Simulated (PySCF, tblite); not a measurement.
# C₅H₈BF₂+: geometry, infrared bands and NMR shifts

Wanted: the infrared bands and NMR shifts of C₅H₈BF₂+ (`C[C+](C)/C=C/B(F)F`), by calculation.

Computed with tblite 0.8.0 and PySCF 2.14.0, with density-fitted response routines of our own, on a single molecule in the gas phase. Atoms count from 0, in the outputs and in this text.

## 1. The starting structure

16 atoms, charge 1, multiplicity 1; geometry from: force field or distance geometry start.

Bonds of the start (Å): C0–C1 1.49, C1–C2 1.47, C1–C3 1.46, C3–C4 1.32, C4–B5 1.56, B5–F6 1.47, B5–F7 1.45, C0–H8 1.12, C0–H9 1.13, C0–H10 1.09, C2–H11 1.13, C2–H12 1.09, C2–H13 1.12, C3–H14 1.07, C4–H15 1.08.

## 2. Relaxing the molecule with GFN2-xTB

The job: settings as JSON, then the geometry in Å.

```
{"job": {"kind": "relax", "xc": "GFN2-xTB", "basis": "xTB"}, "charge": 1, "multiplicity": 1}
C     -1.554200    -1.438500     0.074500
C     -0.814600    -0.149800     0.081200
C     -1.550600     1.119500     0.200300
C      0.642800    -0.221100    -0.008600
C      1.457100     0.608800     0.625400
B      2.983200     0.383600     0.407100
F      3.576200    -0.824600     0.986600
F      3.801200     1.166700    -0.499000
H     -1.268900    -1.970500    -0.866600
H     -2.662200    -1.247200     0.013000
H     -1.356100    -2.010000     0.978900
H     -1.839800     1.379200    -0.860800
H     -1.042500     1.913000     0.744700
H     -2.502500     0.904600     0.745000
H      1.054200    -1.011800    -0.609400
H      1.069100     1.407000     1.243600
```

Run with:

```sh
$ OMP_NUM_THREADS=1 python probes_run.py task.json out
```

The driver reads the jobs from task.json and runs them one after another.

The log of the run:

```text
step      E/eV     max force
  0    -681.10300    4.306
  1    -681.85121    2.633
  2    -681.98395    3.459
  3    -682.12076    0.559
  4    -682.15609    0.379
  5    -682.20163    0.331
  6    -682.20725    0.193
  7    -682.22000    0.166
  8    -682.22352    0.161
  9    -682.22771    0.173
 10    -682.23253    0.192
 11    -682.23898    0.210
 12    -682.24431    0.217
 13    -682.24775    0.141
 14    -682.25020    0.184
 15    -682.25306    0.173
 16    -682.25603    0.140
 17    -682.25879    0.148
 18    -682.26145    0.167
 19    -682.26425    0.159
 20    -682.26721    0.154
 21    -682.27029    0.143
 22    -682.27355    0.172
 23    -682.27751    0.179
 24    -682.28265    0.203
 25    -682.28820    0.210
 26    -682.29298    0.148
 27    -682.29674    0.113
 28    -682.29934    0.132
 29    -682.30137    0.151
 30    -682.30341    0.125
 31    -682.30546    0.134
 32    -682.30740    0.096
 33    -682.30904    0.117
 34    -682.31052    0.107
 35    -682.31211    0.090
 36    -682.31318    0.086
 37    -682.31390    0.065
 38    -682.31461    0.065
 39    -682.31570    0.089
 40    -682.31731    0.126
 41    -682.31923    0.130
 42    -682.32119    0.111
 43    -682.32303    0.114
 44    -682.32549    0.136
 45    -682.32847    0.175
 46    -682.33224    0.165
 47    -682.33480    0.135
 48    -682.33724    0.178
 49    -682.33954    0.197
 50    -682.34263    0.150
 51    -682.34559    0.120
 52    -682.34837    0.118
 53    -682.35098    0.115
 54    -682.35250    0.124
 55    -682.35343    0.085
 56    -682.35422    0.117
 57    -682.35516    0.119
 58    -682.35623    0.081
 59    -682.35693    0.060
 60    -682.35761    0.061
 61    -682.35818    0.051
 62    -682.35868    0.052
 63    -682.35906    0.060
 64    -682.35941    0.059
 65    -682.35967    0.070
 66    -682.36002    0.041
 67    -682.36026    0.035
 68    -682.36042    0.031
 69    -682.36055    0.029
 70    -682.36069    0.026
 71    -682.36085    0.025
 72    -682.36100    0.028
 73    -682.36115    0.036
 74    -682.36133    0.039
 75    -682.36155    0.037
 76    -682.36175    0.032
 77    -682.36190    0.031
 78    -682.36200    0.027
 79    -682.36211    0.022
 80    -682.36224    0.029
 81    -682.36236    0.039
 82    -682.36247    0.037
 83    -682.36254    0.021
 84    -682.36260    0.017
 85    -682.36263    0.014
 86    -682.36264    0.013
 87    -682.36266    0.010
 88    -682.36267    0.015
 89    -682.36269    0.017
 90    -682.36271    0.015
 91    -682.36273    0.013
 92    -682.36276    0.014
 93    -682.36279    0.012
 94    -682.36282    0.013
 95    -682.36284    0.011
 96    -682.36285    0.008
```

Along the way: (not every step is listed)

| step | energy from step 0 (eV) | largest force (eV/Å) |
| --- | --- | --- |
| 0 | 0.0000 | 4.3056 |
| 1 | -0.7482 | 2.6327 |
| 2 | -0.8810 | 3.4591 |
| 3 | -1.0178 | 0.5590 |
| 4 | -1.0531 | 0.3792 |
| 5 | -1.0986 | 0.3309 |
| 6 | -1.1043 | 0.1928 |
| 7 | -1.1170 | 0.1658 |
| 8 | -1.1205 | 0.1607 |
| 16 | -1.1530 | 0.1396 |
| 24 | -1.1797 | 0.2029 |
| 32 | -1.2044 | 0.0962 |
| 40 | -1.2143 | 0.1261 |
| 48 | -1.2342 | 0.1779 |
| 56 | -1.2512 | 0.1169 |
| 64 | -1.2564 | 0.0592 |
| 72 | -1.2580 | 0.0278 |
| 80 | -1.2592 | 0.0295 |
| 88 | -1.2597 | 0.0150 |
| 91 | -1.2597 | 0.0134 |
| 92 | -1.2598 | 0.0140 |
| 93 | -1.2598 | 0.0122 |
| 94 | -1.2598 | 0.0127 |
| 95 | -1.2598 | 0.0108 |
| 96 | -1.2599 | 0.0078 |

Distances of close pairs at the start and the end, largest changes first:

| bond | before (Å) | after (Å) | change (Å) |
| --- | --- | --- | --- |
| B5–F6 | 1.465 | 1.304 | -0.161 |
| B5–F7 | 1.450 | 1.298 | -0.152 |
| C0–H9 | 1.126 | 1.087 | -0.039 |
| C1–C3 | 1.462 | 1.426 | -0.036 |
| C2–H11 | 1.130 | 1.098 | -0.032 |
| C3–C4 | 1.324 | 1.356 | +0.031 |
| C0–C1 | 1.486 | 1.455 | -0.031 |
| C4–B5 | 1.558 | 1.586 | +0.028 |

The end geometry stands in the next job.

## 3. Infrared spectrum with GFN2-xTB

The job: settings as JSON, then the geometry in Å.

```
{"job": {"kind": "ir", "xc": "GFN2-xTB", "basis": "xTB"}, "charge": 1, "multiplicity": 1}
C     -1.618101    -1.402129    -0.079493
C     -0.836998    -0.200965     0.170869
C     -1.525222     1.064616     0.341754
C      0.580376    -0.342925     0.243414
C      1.481901     0.668771     0.286252
B      3.044437     0.404767     0.345695
F      3.512192    -0.812845     0.330391
F      3.894902     1.383142     0.420409
H     -1.194152    -1.988054    -0.900246
H     -2.673330    -1.206304    -0.251708
H     -1.523691    -2.070870     0.785738
H     -1.973119     1.350244    -0.619013
H     -0.901608     1.879199     0.695748
H     -2.391022     0.939783     0.998455
H      0.961404    -1.358275     0.227391
H      1.154433     1.700788     0.260417
```

The log of the run:

```text
mode    cm-1     km/mol
  1      11.6      0.87
  2      32.9      0.15
  3      80.9      1.38
  4      97.5      0.80
  5     105.9      0.79
  6     158.0     31.60
  7     239.4      4.66
  8     304.1      6.44
  9     413.6     32.25
 10     428.5     13.84
 11     465.0      3.61
 12     516.6     17.85
 13     526.5     22.06
 14     775.5     42.00
 15     799.0      3.07
 16     805.1      4.49
 17     891.0      2.53
 18     965.1     59.21
 19     973.4     25.61
 20     991.3     24.76
 21    1001.9     33.11
 22    1168.2      8.02
 23    1236.5    633.34
 24    1252.8    193.21
 25    1290.5    284.51
 26    1311.7    132.09
 27    1333.6     24.91
 28    1345.0    115.62
 29    1355.9      5.50
 30    1365.1     46.73
 31    1385.6    473.75
 32    1441.7     19.32
 33    1457.9     51.34
 34    1570.9     79.94
 35    2917.1     19.26
 36    2919.2     53.83
 37    2979.6     54.56
 38    2981.8     37.03
 39    3047.0      0.75
 40    3063.6      3.89
 41    3066.0      0.31
 42    3079.1      1.68
```

The strongest bands and the atoms that carry them (share of the mass-weighted mode):

| cm⁻¹ | km/mol | atoms |
| --- | --- | --- |
| 965 | 59.2 | C1 22 %, H11 18 %, H12 13 %, C2 12 % |
| 1236 | 633.3 | B5 56 %, F6 13 % |
| 1253 | 193.2 | H14 25 %, C1 18 %, H15 10 % |
| 1290 | 284.5 | H13 28 %, H11 24 % |
| 1312 | 132.1 | H8 30 %, H10 25 %, H13 12 % |
| 1345 | 115.6 | C1 24 %, H12 15 %, H11 14 %, H14 12 % |
| 1386 | 473.8 | B5 67 %, F7 14 % |
| 1571 | 79.9 | C3 51 %, C4 40 % |

## 4. Chemical shifts: PBE0/pcSseg-1

Same as in step 3 but for these lines:

```diff
@@ -1,2 +1,2 @@
-{"job": {"kind": "ir", "xc": "GFN2-xTB", "basis": "xTB"}, "charge": 1, "multiplicity": 1}
+{"job": {"kind": "nmr", "xc": "PBE0", "basis": "pcSseg-1"}, "charge": 1, "multiplicity": 1}
 C     -1.618101    -1.402129    -0.079493
```

Method: GIAO PBE0/pcSseg-1 NMR shielding, non-relativistic, gas phase.

The log of the run:

```text
coarse grid: 13648 points
cycle   1  E = -419.0470129914  dE =  1.236e+00  |g| = 6.770e-01  |ddm| = 3.522e+00
cycle   2  E = -418.9740865766  dE =  7.293e-02  |g| = 9.829e-01  |ddm| = 1.180e+00
cycle   3  E = -419.1320893163  dE = -1.580e-01  |g| = 6.265e-02  |ddm| = 6.457e-01
cycle   4  E = -419.1324707492  dE = -3.814e-04  |g| = 4.617e-02  |ddm| = 8.027e-02
cycle   5  E = -419.1330029243  dE = -5.322e-04  |g| = 1.674e-02  |ddm| = 4.930e-02
cycle   6  E = -419.1330718316  dE = -6.891e-05  |g| = 2.105e-03  |ddm| = 1.266e-02
cycle   7  E = -419.1330726998  dE = -8.681e-07  |g| = 5.211e-04  |ddm| = 1.531e-03
final grid: 133432 points
cycle   8  E = -419.1899248943  dE = -7.604e-05  |g| = 6.621e-03  |ddm| = 3.263e-02
cycle   9  E = -419.1899258957  dE = -1.001e-06  |g| = 6.311e-03  |ddm| = 1.040e-02
cycle  10  E = -419.1899361547  dE = -1.026e-05  |g| = 6.958e-04  |ddm| = 5.386e-03
cycle  11  E = -419.1899362335  dE = -7.879e-08  |g| = 4.280e-04  |ddm| = 9.468e-04
cycle  12  E = -419.1899362826  dE = -4.908e-08  |g| = 7.814e-05  |ddm| = 3.607e-04
cycle  13  E = -419.1899362836  dE = -1.027e-09  |g| = 2.779e-05  |ddm| = 6.931e-05
cycle  14  E = -419.1899362837  dE = -1.272e-10  |g| = 4.344e-06  |ddm| = 1.831e-05
converged SCF energy = -419.1899362837

GIAO shielding tensors (ppm)
atom      isotropic    diamagn.    paramagn.     s11        s22        s33       span
  0 C      140.534     250.063    -109.529    107.282    149.627    164.692     57.410
  1 C      -96.624     264.990    -361.614   -257.175   -190.758    158.062    415.237
  2 C      147.278     250.177    -102.898    107.467    165.697    168.670     61.203
  3 C       27.129     259.440    -232.310    -83.369     15.310    149.447    232.816
  4 C       -3.897     258.939    -262.836   -113.150    -72.026    173.485    286.635
  5 B       79.994     193.963    -113.970     70.140     81.405     88.435     18.295
  6 F      245.075     468.624    -223.548     60.747    289.575    384.905    324.158
  7 F      224.897     463.113    -238.216     42.767    265.027    366.896    324.129
  8 H       27.720      28.763      -1.042     24.111     26.778     32.272      8.161
  9 H       27.863      28.502      -0.639     24.112     28.251     31.227      7.114
 10 H       27.782      27.454       0.328     24.146     26.334     32.867      8.720
 11 H       28.027      27.914       0.114     24.242     26.378     33.463      9.221
 12 H       27.700      30.807      -3.107     23.208     27.794     32.097      8.889
 13 H       27.682      27.339       0.343     23.850     27.069     32.127      8.277
 14 H       23.136      34.208     -11.072     19.189     21.006     29.213     10.024
 15 H       22.643      32.905     -10.262     16.809     22.702     28.417     11.608
```

Wall time 22 s (1 thread of Arm Neoverse V1, shared host); peak memory 0.79 GiB.

Shifts follow as δ = σ(reference) − σ, with reference shieldings (ppm) from runs at the same level and on the same kind of geometry: 1H TMS 31.72, 13C TMS 186.9, 19F CFCl3 170.9, 11B BF3·OEt2 100.1. The references are single molecules in the gas phase. Atoms listed in one row are averaged.

| atoms | environment | σ (ppm) | δ (ppm) |
| --- | --- | --- | --- |
| C1 | carbocation centre | -96.6 | 283.5 |
| C4 | alkene CH | -3.9 | 190.8 |
| C3 | alkene CH | 27.1 | 159.8 |
| C0, C2 | methyl carbon | 143.9 | 43.0 |
| H15 | hydrogen on an alkene CH | 22.64 | 9.07 |
| H14 | hydrogen on an alkene CH | 23.14 | 8.58 |
| H8, H9, H10, H11, H12, H13 | hydrogen on a methyl carbon | 27.80 | 3.92 |
| B5 | boron bonded to C, 2 F | 80.0 | 20.1 |
| F6, F7 | fluorine bonded to B | 235.0 | -64.0 |

The run also stored atomic charges by several schemes (e):

| atoms | Mulliken | IAO | Hirshfeld | ESP fit |
| --- | --- | --- | --- | --- |
| C0, C2 | -0.15 | -0.44 | -0.07 | -0.60 |
| C1 | -0.29 | 0.30 | 0.21 | 0.63 |
| C3 | -0.05 | -0.13 | 0.00 | -0.29 |
| C4 | -0.21 | -0.15 | 0.02 | -0.10 |
| B5 | 0.81 | 0.76 | 0.36 | 0.79 |
| F6, F7 | -0.24 | -0.28 | -0.10 | -0.26 |

Mayer bond orders: C0–C1 1.14, C1–C2 1.16, C1–C3 1.19, C3–C4 1.64, C4–B5 0.87, B5–F6 1.17, B5–F7 1.19.

## 5. Outcome

| quantity | value |
| --- | --- |
| strongest single infrared mode (GFN2-xTB) | 1236 cm⁻¹, 633 km/mol |
| zero-point energy (GFN2-xTB) | 74.6 kcal/mol |
| 13C shifts against TMS (PBE0/pcSseg-1) | 283.5, 190.8, 159.8, 43.0 ppm |
| 1H shifts against TMS (PBE0/pcSseg-1) | 9.07, 8.58, 3.92 ppm |
| 11B shifts against BF3·OEt2 (PBE0/pcSseg-1) | 20.1 ppm |
| 19F shifts against CFCl3 (PBE0/pcSseg-1) | -64.0 ppm |

What this shows: The optimisation took 96 steps and gained 1.260 eV; among the bonded pairs, B5–F6 changed most, from 1.465 to 1.304 Å. No mode is imaginary among the 42: a minimum at this level. The strongest single mode, at 1236 cm⁻¹, moves mainly B5. Unscaled tight-binding wavenumbers are off by several per cent, some by more. Its intensities can rank the bands wrongly. C1 (carbocation centre) lies farthest downfield among carbon, at 283.5 ppm; the empty p orbital gives low-energy magnetic excitations and strong deshielding. At PBE0/pcSseg-1: The largest span, 415 ppm, is at C1, where the paramagnetic term is -362 ppm.
